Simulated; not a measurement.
# Bi3Se: a trial structure relaxed, part 2 of 2

Where does Bi3Se go from the start given, Cu3Au (L1_2) type (Pm-3m, No. 221)?

DFT r2SCAN, scalar-relativistic, plane waves, PAW. Earlier steps stand in the parts before.

### 3 Full relaxation

File input.yaml:

```yaml
crystal:
  lattice:
    - [4.8732120413, 0.0, 0.0]
    - [0.0, 4.8732120413, 0.0]
    - [0.0, 0.0, 4.8732120413]
  atoms:
    - { symbol: Bi, position: [0.0, 0.5, 0.5] }
    - { symbol: Bi, position: [0.5, 0.0, 0.5] }
    - { symbol: Bi, position: [0.5, 0.5, 0.0] }
    - { symbol: Se, position: [0.0, 0.0, 0.0] }
basis:
  ecutwfc: 500
kpoints:
  mp_grid: { grid: [10, 10, 10] }
hamiltonian:
  xc: r2scan
scf:
  occupations: { method: gaussian, width: 0.1 }
output:
  forces: true
  stress: true
  eigenvalues: true
relax:
  adjacent_minimum: "off"
  f_tol: 0.01
  max_steps: 80
  cell: { stress_tol: 0.05 }
```

The run is started by

```
$ dft run input.yaml --threads 1 --pin off --max-ram 2560MiB --backend cpu --events-out ev --progress --plain --runs-dir out
```

The log of the run:

```text
Warning: RAYON_NUM_THREADS=1 ignored (pool sized by the plan → 1); use --threads N
Engine: dft, x86_64-unknown-linux-gnu
Pseudopotentials: kind: paw
Pseudopotential: Bi, paw, valence charge 15, recommended cutoff 500 eV (meta_gga), Bi.paw
Pseudopotential: Se, paw, valence charge 16, recommended cutoff 500 eV (meta_gga), Se.paw
Functional definition: r2SCAN
  parameter k0 = 0.174
  parameter k1 = 0.065
  parameter a1 = 4.9479
  exchange = r2scan_x(k0 = k0, k1 = k1, a1 = a1)
  correlation = r2scan_c
Crystal: 4 atoms, lattice volume = 115.730 Å³
Basis set: ecut = 500 eV, 2945 PW (Γ), exchange–correlation on 144×144×144 points (64 copies of the dense FFT grid, shifted against one another)
Bands: 37, of which v1, the nominal top of the filled ones, is band 31 counted from 1 (30 counted from 0)
Symmetry: 48 space group operations
Space group: Pm-3m (ITA 221), of the structure as read, at distance tolerance 4.9e-5 Å
k-points: 56 of 1000
Non-local potential: Bi, projectors of the file, l = 0: 2, l = 1: 2, l = 2: 2, l = 3: 2
Non-local potential: Se, projectors of the file, l = 0: 2, l = 1: 2, l = 2: 3, l = 3: 1
PAW form: soft (Blöchl's): semilocal exchange-correlation on the pseudo side does not see the compensation charge
PAW frozen core: Bi, regenerated for the run's functional (the file was generated under x = pbe(κ = 0.804, μ = 0.2195149727645171), c = pbe(β = 0.06672455060314922))
PAW frozen core: Se, regenerated for the run's functional (the file was generated under x = pbe(κ = 0.804, μ = 0.2195149727645171), c = pbe(β = 0.06672455060314922))
PAW one-centre angular grid: Bi, 590 points (default); XC on 160 Gauss nodes
PAW one-centre angular grid: Se, 590 points (default); XC on 160 Gauss nodes
Initial density: superposition of atomic densities (neutral atoms: chi_scale 0, normalization atom), corrected by the library's trained network
Initial wavefunctions: pseudopotential atomic-orbital guess
Functional: x = r2scan, c = r2scan; τ floored in thin density (d = 2e-4 eV/Å³)
SCF iter   1: F=—  HF=-42709.938737 eV  |F-HF|=—  |Δ(HF+E_count)|=         —  Δρ=5.69e-3  dr2=8.69e-2  dr2_τ=2.79e-3  ethr=1.77e-3  ⟨swp⟩=7.5  Hψ=9547  notcnv=0
preconditioner: auto → Kerker (q_TF=auto, 2.452 Å⁻¹)  [metal: Δε(μ)=0.037 eV  Ē_g=19.371 eV  σ=0.100 eV  W_gap=0.21  n_scr=26 (ndim 8)  ℏωp=24.7 eV  f_vac=0.000  D(μ)=4.44/eV (n_scr^D=32)]
SCF iter   2: F=—  HF=-42709.944987 eV  |F-HF|=—  |Δ(HF+E_count)|=   6.25e-3  Δρ=2.79e-3  dr2=1.97e-2  dr2_τ=4.42e-4  ethr=1.42e-4  ⟨swp⟩=2.3  Hψ=3518  notcnv=0  defer=54
SCF iter   3: F=—  HF=-42709.942834 eV  |F-HF|=—  |Δ(HF+E_count)|=   2.15e-3  Δρ=9.39e-4  dr2=2.01e-3  dr2_τ=2.54e-5  ethr=3.23e-5  ⟨swp⟩=2.0  Hψ=3608  notcnv=0  defer=54
SCF iter   4: F=—  HF=-42709.942849 eV  |F-HF|=—  |Δ(HF+E_count)|=   1.49e-5  Δρ=5.08e-4  dr2=1.74e-4  dr2_τ=5.07e-6  ethr=3.30e-6  ⟨swp⟩=2.0  Hψ=2624  notcnv=0  defer=54
SCF iter   5: F=—  HF=-42709.943017 eV  |F-HF|=—  |Δ(HF+E_count)|=   1.69e-4  Δρ=1.08e-4  dr2=2.51e-5  dr2_τ=4.31e-7  ethr=2.86e-7  ⟨swp⟩=2.0  Hψ=2606  notcnv=0  defer=54
SCF iter   6: F=—  HF=-42709.943027 eV  |F-HF|=—  |Δ(HF+E_count)|=   9.88e-6  Δρ=2.87e-5  dr2=1.40e-6  dr2_τ=3.73e-8  ethr=4.11e-8  ⟨swp⟩=2.0  Hψ=2608  notcnv=0  defer=54
SCF iter   7: F=—  HF=-42709.943028 eV  |F-HF|=—  |Δ(HF+E_count)|=   7.27e-7  Δρ=9.29e-6  dr2=1.88e-7  dr2_τ=1.58e-9  ethr=2.29e-9  ⟨swp⟩=2.0  Hψ=3726  notcnv=0  defer=54
SCF iter   8: F=-42709.943028 eV  HF=-42709.943028 eV  |F-HF|=2.24e-9  |Δ(HF+E_count)|=   9.87e-8  Δρ=2.49e-6  dr2=1.11e-8  dr2_τ=2.34e-10  ethr=1.64e-10  ⟨swp⟩=9.9  Hψ=8955  notcnv=0
SCF 1 converged in 8 iterations: F = -42709.943028 eV  dr2 = 1.11e-8
relax step   1: F+E_penalty+E_count = -42709.94302791 eV  Δ(F+E_penalty+E_count) = +0.000e0 eV  max|allowed force component| = 1.033e-28 eV/Å  Δτ_max = 0.0000 Å  P = -0.530 GPa  Ω = 115.730 Å³  (8 SCF iters, dr2 threshold 1.00e-7 eV, accepted)
Crystal: 4 atoms, lattice volume = 114.128 Å³
Initial density: handed on by an earlier stage of this run
Initial wavefunctions: those handed on with the density
iter 1 solved again at ethr=3.44e-6 eV; its pass at ethr=3.10e-3 eV (dr2=2.10e-3 eV) is discarded
SCF iter   1: F=—  HF=-42709.934303 eV  |F-HF|=—  |Δ(HF+E_count)|=         —  Δρ=7.36e-4  dr2=1.92e-3  dr2_τ=3.71e-3  ethr=3.44e-6  ⟨swp⟩=2.9  Hψ=10970  notcnv=0
preconditioner: auto → Kerker (q_TF=auto, 2.458 Å⁻¹)  [metal: Δε(μ)=0.009 eV  Ē_g=19.419 eV  σ=0.100 eV  W_gap=0.05  n_scr=26 (ndim 8)  ℏωp=24.8 eV  f_vac=0.000  D(μ)=4.11/eV (n_scr^D=26)]
SCF iter   2: F=—  HF=-42709.944680 eV  |F-HF|=—  |Δ(HF+E_count)|=   1.04e-2  Δρ=1.68e-4  dr2=4.58e-5  dr2_τ=1.85e-5  ethr=3.15e-6  ⟨swp⟩=2.0  Hψ=2664  notcnv=0
SCF iter   3: F=—  HF=-42709.944683 eV  |F-HF|=—  |Δ(HF+E_count)|=   3.38e-6  Δρ=1.22e-4  dr2=2.97e-5  dr2_τ=2.11e-7  ethr=7.50e-8  ⟨swp⟩=2.0  Hψ=3777  notcnv=0
SCF iter   4: F=—  HF=-42709.944685 eV  |F-HF|=—  |Δ(HF+E_count)|=   1.21e-6  Δρ=6.33e-5  dr2=7.94e-6  dr2_τ=5.62e-8  ethr=4.87e-8  ⟨swp⟩=1.6  Hψ=2115  notcnv=0
SCF iter   5: F=—  HF=-42709.944686 eV  |F-HF|=—  |Δ(HF+E_count)|=   1.40e-6  Δρ=1.68e-5  dr2=4.71e-7  dr2_τ=5.19e-9  ethr=1.30e-8  ⟨swp⟩=2.0  Hψ=2637  notcnv=0
SCF iter   6: F=-42709.944686 eV  HF=-42709.944686 eV  |F-HF|=5.76e-9  |Δ(HF+E_count)|=   7.29e-8  Δρ=2.40e-6  dr2=8.08e-9  dr2_τ=2.19e-10  ethr=6.56e-10  ⟨swp⟩=6.2  Hψ=8532  notcnv=0
SCF 2 converged in 6 iterations: F = -42709.944686 eV  dr2 = 8.08e-9
relax step   2: F+E_penalty+E_count = -42709.94468602 eV  Δ(F+E_penalty+E_count) = -1.658e-3 eV  max|allowed force component| = 3.165e-29 eV/Å  Δτ_max = 0.0000 Å  P = +0.253 GPa  Ω = 114.128 Å³  energy of the carried Pulay correction = +2.252e-4 eV  (6 SCF iters, dr2 threshold 4.00e-7 eV, accepted)
Crystal: 4 atoms, lattice volume = 114.641 Å³
iter 1 solved again at ethr=4.12e-7 eV; its pass at ethr=3.10e-3 eV (dr2=2.52e-4 eV) is discarded
SCF iter   1: F=—  HF=-42709.943904 eV  |F-HF|=—  |Δ(HF+E_count)|=         —  Δρ=2.43e-4  dr2=2.12e-4  dr2_τ=3.88e-4  ethr=4.12e-7  ⟨swp⟩=2.8  Hψ=9768  notcnv=0
preconditioner: auto → Kerker (q_TF=auto, 2.456 Å⁻¹)  [metal: Δε(μ)=0.016 eV  Ē_g=19.388 eV  σ=0.100 eV  W_gap=0.09  n_scr=26 (ndim 8)  ℏωp=24.8 eV  f_vac=0.000  D(μ)=4.27/eV (n_scr^D=32)]
SCF iter   2: F=—  HF=-42709.945031 eV  |F-HF|=—  |Δ(HF+E_count)|=   1.13e-3  Δρ=5.56e-5  dr2=4.40e-6  dr2_τ=2.10e-6  ethr=3.48e-7  ⟨swp⟩=2.0  Hψ=2658  notcnv=0
SCF iter   3: F=—  HF=-42709.945011 eV  |F-HF|=—  |Δ(HF+E_count)|=   2.00e-5  Δρ=3.92e-5  dr2=2.85e-6  dr2_τ=2.29e-8  ethr=2.63e-10  ⟨swp⟩=7.7  Hψ=10869  notcnv=0
SCF iter   4: F=—  HF=-42709.945011 eV  |F-HF|=—  |Δ(HF+E_count)|=   1.12e-7  Δρ=1.92e-5  dr2=7.12e-7  dr2_τ=5.15e-9  ethr=4.68e-9  ⟨swp⟩=1.6  Hψ=2127  notcnv=0
SCF iter   5: F=-42709.945011 eV  HF=-42709.945011 eV  |F-HF|=1.75e-9  |Δ(HF+E_count)|=   1.24e-7  Δρ=4.91e-6  dr2=4.06e-8  dr2_τ=4.66e-10  ethr=2.63e-10  ⟨swp⟩=3.3  Hψ=8051  notcnv=0
SCF 3 converged in 5 iterations: F = -42709.945011 eV  dr2 = 4.06e-8
relax step   3: F+E_penalty+E_count = -42709.94501110 eV  Δ(F+E_penalty+E_count) = -3.251e-4 eV  max|allowed force component| = 2.501e-29 eV/Å  Δτ_max = 0.0000 Å  P = -0.004 GPa  Ω = 114.641 Å³  energy of the carried Pulay correction = +1.527e-4 eV  (5 SCF iters, dr2 threshold 1.61e-7 eV, accepted)
Initial wavefunctions: pseudopotential atomic-orbital guess (no wavefunctions were taken with the density)
iter 1 solved again at ethr=1.36e-8 eV; its pass at ethr=3.10e-3 eV (dr2=8.27e-6 eV) is discarded
SCF iter   1: F=—  HF=-42709.944843 eV  |F-HF|=—  |Δ(HF+E_count)|=         —  Δρ=1.15e-5  dr2=5.50e-8  dr2_τ=1.21e-7  ethr=1.36e-8  ⟨swp⟩=4.0  Hψ=16352  notcnv=0
preconditioner: auto → Kerker (q_TF=auto, 2.456 Å⁻¹)  [metal: Δε(μ)=0.013 eV  Ē_g=19.393 eV  σ=0.100 eV  W_gap=0.08  n_scr=26 (ndim 8)  ℏωp=24.8 eV  f_vac=0.000  D(μ)=4.24/eV (n_scr^D=32)]
SCF iter   2: F=—  HF=-42709.944858 eV  |F-HF|=—  |Δ(HF+E_count)|=   1.51e-5  Δρ=6.37e-6  dr2=2.47e-8  dr2_τ=2.93e-9  ethr=9.02e-11  ⟨swp⟩=2.0  Hψ=3324  notcnv=0
SCF iter   3: F=—  HF=-42709.944858 eV  |F-HF|=—  |Δ(HF+E_count)|=   2.03e-8  Δρ=1.04e-6  dr2=2.72e-9  dr2_τ=4.43e-11  ethr=4.05e-11  ⟨swp⟩=2.0  Hψ=2662  notcnv=0
SCF iter   4: F=—  HF=-42709.944858 eV  |F-HF|=—  |Δ(HF+E_count)|=  9.82e-10  Δρ=3.81e-7  dr2=1.67e-10  dr2_τ=1.37e-11  ethr=4.47e-12  ⟨swp⟩=2.0  Hψ=2662  notcnv=0
SCF iter   5: F=-42709.944858 eV  HF=-42709.944858 eV  |F-HF|=0.00e0  |Δ(HF+E_count)|=  1.24e-10  Δρ=6.61e-8  dr2=7.50e-12  dr2_τ=2.39e-13  ethr=1.00e-12  ⟨swp⟩=6.6  Hψ=9028  notcnv=0
SCF 4 converged in 5 iterations: F = -42709.944858 eV  dr2 = 7.50e-12
relax step   4: F+E_penalty+E_count = -42709.94485815 eV  Δ(F+E_penalty+E_count) = +1.529e-4 eV  max|allowed force component| = 4.651e-29 eV/Å  Δτ_max = 0.0000 Å  P = -0.005 GPa  Ω = 114.641 Å³  stress off target by 5.43e-3 GPa  SCF on the basis re-selected at this cell (its energy is not comparable with the rows above)  (5 SCF iters)
basis re-selected at this cell: Δ(F+E_penalty+E_count) = +1.529e-4 eV, ΔP = -0.001 GPa vs the last step (what re-selecting the basis moved, of the pressure what is left beyond the Pulay correction that the steps carried, after the strain that the cell walked since its last selection, with what the two solves' SCF thresholds leave and, on support functions, any second-order correction that the steps lacked; it is no measure of the basis error at this ecutwfc). This SCF's stress stands 5.43e-3 GPa from its target on what of the cell is left free (relax.cell.stress_tol is 5.00e-2 GPa) and its largest allowed force component is 4.65e-29 eV/Å (relax.f_tol is 1.00e-2 eV/Å): within both
SCF converged after 5 iterations
Free energy (F): -42709.944858 eV
Harris-Foulkes:  -42709.944858 eV  (|F-HF|=0.00e0)
Internal energy: -42709.923644 eV  (E = F + TS)
E sigma→0 (E₀):  -42709.934251 eV
Entropy (-TS):   -0.021215 eV (-5.304 meV/atom)
Fermi energy:    11.500537 eV
--- Per-component energies (eV) ---
  E_band       = -637.352324
  E_kinetic    = 1019.773130
  E_local      = -6442.174038  (includes V_loc(G=0)·N_el)
  E_nonlocal   = 1090.159603
  E_hartree    = 2456.121315
  E_xc         = -519.753379
  E_vxc        = -573.805626  (∫ρ·V_xc dr)
  E_paw        = -33991.189022  (= ΣΔE_a)
  E_vpaw       = -681.248628  (= ΣTr[D̂ρ^β])
  E_aug_tail   = -0.001058  (compensation charges beyond the density's cutoff)
  E_vtau       = 37.701818  (kinetic-family band-sum trace: ∫τ·v_τ [+ j·A + Jᵃ·Aᵃ] dr)
  E_ewald      = -6323.722066
  E_core_change = 0.861871  (= ΣΔE_core)
  E_smearing   = -0.021215  (= −TS)
  E_closure    = 0.000000  (closes the sum)
  Σ components = -42709.944858   (vs F -42709.944858, Δ=0.00e0)
--- Forces (eV/Å), atoms counted from 1 ---
  atom   1  Bi     0.00000000    -0.00000000    -0.00000000
  atom   2  Bi    -0.00000000    -0.00000000     0.00000000
  atom   3  Bi     0.00000000     0.00000000     0.00000000
  atom   4  Se     0.00000000    -0.00000000    -0.00000000
  max |Σ_I F_I| component: 4.96e-29 eV/Å
--- Stress (GPa, compression-positive) ---
       -0.005428       0.000000      -0.000000
        0.000000      -0.005428       0.000000
       -0.000000       0.000000      -0.005428
  P = ⅓ Tr σ = -0.0054 GPa (-0.054 kbar)
--- Band table (eV; the first three rows and the last of 56) ---
  k-point 0: bands = ["-37.3846", "-37.3846", "-37.3846", "-37.3841", "-37.3841", "-12.6231", "-12.6231", "-12.6231", "-12.5724", "-12.5568", "-12.5568", "-12.4766", "-12.4766", "-12.4766", "-12.3979", "-12.3971", "-12.3971", "-12.3277", "-12.3277", "-12.3277", "-3.3478", "-0.4003", "1.7199", "1.7199", "6.4723", "6.4723", "6.4723", "10.5202", "10.5202", "10.5202", "12.3161", "12.3161", "12.3161", "15.8545", "16.2893", "16.2893", "16.2893"]
  k-point 1: bands = ["-37.3846", "-37.3846", "-37.3846", "-37.3841", "-37.3841", "-12.6222", "-12.6165", "-12.6165", "-12.5683", "-12.5564", "-12.5532", "-12.4776", "-12.4768", "-12.4768", "-12.4011", "-12.4005", "-12.3970", "-12.3351", "-12.3351", "-12.3277", "-3.2922", "-0.4384", "1.5371", "1.7298", "6.5448", "6.5448", "6.7776", "10.4066", "10.4445", "10.4445", "12.0663", "12.1987", "12.1987", "15.7939", "16.0535", "16.0535", "16.1183"]
  k-point 2: bands = ["-37.3846", "-37.3846", "-37.3846", "-37.3841", "-37.3841", "-12.6197", "-12.5975", "-12.5975", "-12.5574", "-12.5548", "-12.5431", "-12.4801", "-12.4771", "-12.4771", "-12.4105", "-12.4105", "-12.3968", "-12.3562", "-12.3562", "-12.3277", "-3.1283", "-0.5755", "1.1465", "1.7562", "6.7596", "6.7596", "7.5469", "10.1421", "10.1421", "10.1533", "11.5455", "12.0666", "12.0666", "14.8759", "15.5149", "15.5149", "16.5999"]
  k-point 55: bands = ["-37.3846", "-37.3846", "-37.3846", "-37.3841", "-37.3841", "-12.5667", "-12.5667", "-12.5667", "-12.5599", "-12.5479", "-12.5479", "-12.5479", "-12.4566", "-12.4566", "-12.4150", "-12.4150", "-12.4150", "-12.3675", "-12.3675", "-12.3675", "-1.7562", "0.3184", "0.3184", "0.3184", "5.5279", "5.7454", "5.7454", "5.7454", "12.5626", "12.5626", "12.5626", "15.4550", "15.4550", "15.8658", "15.8658", "15.8658", "18.6193"]
--- Relaxed structure (3 steps of the walk, 3 accepted, 1 SCFs on fresh bases) ---
  F+E_penalty+E_count = -42709.94485815 eV   max|allowed force component| = 4.651e-29 eV/Å   (the final SCF, on the basis selected at the relaxed cell)
  cell:  # Å, volume = 114.6414 Å³
    - [4.85788406587064, 1.925929944387236e-34, 2.5679065925163143e-34]
    - [1.9259299443872354e-34, 4.85788406587064, 0.0]
    - [2.5679065925163143e-34, 0.0, 4.85788406587064]
  atoms:
    - { symbol: Bi, position: [-4.116744785349425e-37, 0.5, 0.5] }
    - { symbol: Bi, position: [0.5, 1.0356186098272898e-36, 0.5] }
    - { symbol: Bi, position: [0.5, 0.5, 1.1321048156876518e-36] }
    - { symbol: Se, position: [8.645164047092071e-36, -4.0524206474808834e-37, -3.0875585880947276e-37] }
```

Wall time 52 s (1 thread of Intel Xeon 6975P-C (Granite Rapids), shared host); peak memory 0.77 GiB.

Relaxation path:

| step | E - E(step 1) (eV/cell) | largest force component (eV/Å) | pressure (GPa) | volume (Å³) |
| --- | --- | --- | --- | --- |
| 1 | 0.0000 | 0.0000 | -0.53 | 115.73 |
| 2 | -0.0017 | 0.0000 | 0.25 | 114.13 |
| 3 | -0.0020 | 0.0000 | 0.00 | 114.64 |
| 4 | -0.0018 | 0.0000 | -0.01 | 114.64 |

Step 1 is the start. Step 4 repeats the geometry before it on a plane-wave basis chosen anew for that cell, so its energy need not be comparable with the rows above.

|  | before | after | change |
| --- | --- | --- | --- |
| a (Å) | 4.873 | 4.858 | -0.3 % |
| b (Å) | 4.873 | 4.858 | -0.3 % |
| c (Å) | 4.873 | 4.858 | -0.3 % |
| volume (Å³/atom) | 28.93 | 28.66 | -0.9 % |
| shortest distance (Å) | 3.446 | 3.435 | -0.3 % |
| space group (0.01 Å) | Pm-3m | Pm-3m | same |

The run keeps the 48 symmetry operations of the start, so it could not have lowered the symmetry.

### 4 Results

This closing draws on all 2 parts. Changes of volume or cell count from the first structure of part 1.

Formation energies count from the elements, computed with the same settings in runs not shown here.

| quantity | value |
| --- | --- |
| cell | a = 4.858 Å, b = 4.858 Å, c = 4.858 Å, α = 90.00°, β = 90.00°, γ = 90.00° |
| space group | Pm-3m (No. 221) |
| volume | 28.66 Å³/atom |
| gap on the mesh | none (metal) |
| formation energy from the elements | +0.340 eV/atom |

In words: The space group stayed Pm-3m, and from the first guess the volume went from 28.93 to 28.66 Å³/atom. The formation energy of +0.34 eV/atom is positive, so the elements lie lower than this structure; another structure of the compound can lie lower. The runs treat Bi without spin-orbit coupling. Spin polarisation is off in the runs that give these values; a magnetic solution could lie lower.
